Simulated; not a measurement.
# CF2 (SMILES F[C]F): RPA@PBE/def2-TZVPP

What is the electronic atomisation energy of CF2 at RPA@PBE/def2-TZVPP? 

Program for the calculation: unnamed code.

31 further runs of the same task are left out: 31 set aside as unsound or not needed.

### Step 1. Starting point

CF2: 3 atoms, total charge 0, spin state singlet. SMILES: `F[C]F`. The coordinates come from a PBE0-D4/def2-TZVP relaxation.

Bond lengths: F1–C2 1.296 Å, C2–F3 1.296 Å. Angles: F1–C2–F3 104.7°.

### Step 2. A single-point energy at RPA@PBE/def2-TZVPP

Contents of run.yaml:

```yaml
crystal:
  periodic: [false, false, false]
  atoms:
    - {symbol: F, position_ang: [0.316310, 0.971410, 0.281600]}
    - {symbol: C, position_ang: [0.382340, -0.318520, 0.175150]}
    - {symbol: F, position_ang: [-0.698640, -0.652890, -0.456750]}
basis:
  gaussian: {orbitals: def2-TZVPP}
hamiltonian: {xc: pbe}
accuracy: high
correlation: {method: rpa, frozen_orbitals: {C: 1, F: 1}}
```

Launch:

```sh
dft run run.yaml --threads 1 --pin off --max-ram 3480MiB --events-out events.jsonl --progress --plain --runs-dir runs
```

The program printed:

```text
Warning: RAYON_NUM_THREADS=1 ignored (pool sized by the plan → 1); use --threads N
Functional definition: PBE
  name "PBE"
  parameter kappa = 0.804
  parameter beta = 0.06672455060314922
  exchange = pbe_x(kappa = kappa, mu = beta*pi^2/3)
  correlation = pbe_c(beta = beta)
1489 factors; integrals over basis functions are off by at most 3.6e-9 eV
mean field evaluation 1: about -6463.7815 eV, gradient 2.6e1 eV
mean field evaluation 2: about -6463.7761 eV, gradient 2.6e1 eV
mean field evaluation 4: about -6464.5977 eV, gradient 8.9e0 eV
mean field evaluation 8: about -6464.7431 eV, gradient 3.1e-2 eV
mean field evaluation 16: about -6464.7431 eV, gradient 5.2e-7 eV
mean field -6464.74309452 eV, -237.5749267634 hartree, gradient 1.0e-8 eV, S^2 0.000000; 0 other end points of the search recorded, 0 dependent functions left out
3 core orbitals not correlated: weight in the atoms' cores, before any rotation towards them, 1.000 or more for the frozen orbitals, at most 0.000 for the correlated occupied ones
reference -6441.61919845 eV, -236.7251392568 hartree; 9, 9 occupied and 81, 81 virtual orbitals, 1489 factors
Total energy: -6467.84265985 eV, -237.6888336881 hartree
```

Run time: 1.9 s. Hardware: 1 thread of AMD EPYC 9R45 (Zen 5), shared host; peak memory 0.29 GiB.

### Step 3. The C atom, same level

Contents of job.yaml:

```yaml
crystal:
  periodic: [false, false, false]
  atoms:
    - {symbol: C, position_ang: [0.000000, 0.000000, 0.000000]}
basis:
  gaussian:
    orbitals: def2-TZVPP
hamiltonian:
  xc: pbe
magnetization:
  spin_polarized: true
  initial_magnetization: 2
accuracy: high
correlation:
  method: rpa
  frozen_orbitals: {C: 1}
```

Run the same way, it converges to -37.85397 Eh (log not shown).

### Step 4. The F atom

Contents of input.yaml:

```yaml
crystal:
  periodic: [false, false, false]
  atoms:
    - {symbol: F, position_ang: [0.000000, 0.000000, 0.000000]}
basis:
  gaussian:
    orbitals: def2-TZVPP
total_charge: 0
magnetization:
  spin_polarized: true
  initial_magnetization: 1
hamiltonian:
  xc: {name: PBE}
correlation:
  method: rpa
  frozen_orbitals: {F: 1}
accuracy: high
```

Launch:

```sh
dft run input.yaml --threads 1 --pin off --max-ram 3480MiB --events-out events.jsonl --progress --plain --runs-dir runs
```

The program printed:

```text
Warning: RAYON_NUM_THREADS=1 ignored (pool sized by the plan → 1); use --threads N
[... 6 set-up lines as earlier in the session ...]
309 factors; integrals over basis functions are off by at most 2.5e-9 eV
mean field evaluation 1: about -2712.0003 eV, gradient 8.0e0 eV
mean field evaluation 2: about -2712.0001 eV, gradient 8.0e0 eV
mean field evaluation 4: about -2712.1244 eV, gradient 2.1e0 eV
mean field evaluation 8: about -2712.1350 eV, gradient 6.2e-3 eV
mean field evaluation 16: about -2712.1350 eV, gradient 1.3e-8 eV
mean field evaluation 32: about -2712.0002 eV, gradient 8.0e0 eV
mean field -2712.13499522 eV, -99.6691227232 hartree, gradient 1.3e-8 eV, S^2 0.751267; 3 other end points of the search recorded, 0 dependent functions left out
1 core orbitals not correlated: weight in the atoms' cores, before any rotation towards them, 1.000 or more for the frozen orbitals, at most 0.000 for the correlated occupied ones
reference -2704.93605591 eV, -99.4045665833 hartree; 4, 3 occupied and 26, 27 virtual orbitals, 309 factors
Total energy: -2713.96032726 eV, -99.7362024383 hartree
```

It took 0.4 s on 1 thread of AMD EPYC 9R45 (Zen 5), shared host.

### Step 5. What came out

Level: RPA@PBE/def2-TZVPP, 3 core orbitals frozen.

| quantity | value |
| --- | --- |
| molecule: total energy | -237.68883 Eh |
| molecule: RPA correlation energy (valence) | -963.7 mEh |
| C atom: total energy | -37.85397 Eh |
| C atom: RPA correlation energy (valence) | -165.8 mEh |
| C atom: ⟨S²⟩ of the reference determinant | 2.003 |
| F atom: total energy | -99.73620 Eh |
| F atom: RPA correlation energy (valence) | -331.6 mEh |
| F atom: ⟨S²⟩ of the reference determinant | 0.751 |
| electronic atomisation energy | 9.863 eV |

In words: Taking the molecule apart into free atoms costs 9.86 eV (227 kcal/mol), before zero-point energy and without spin-orbit coupling.
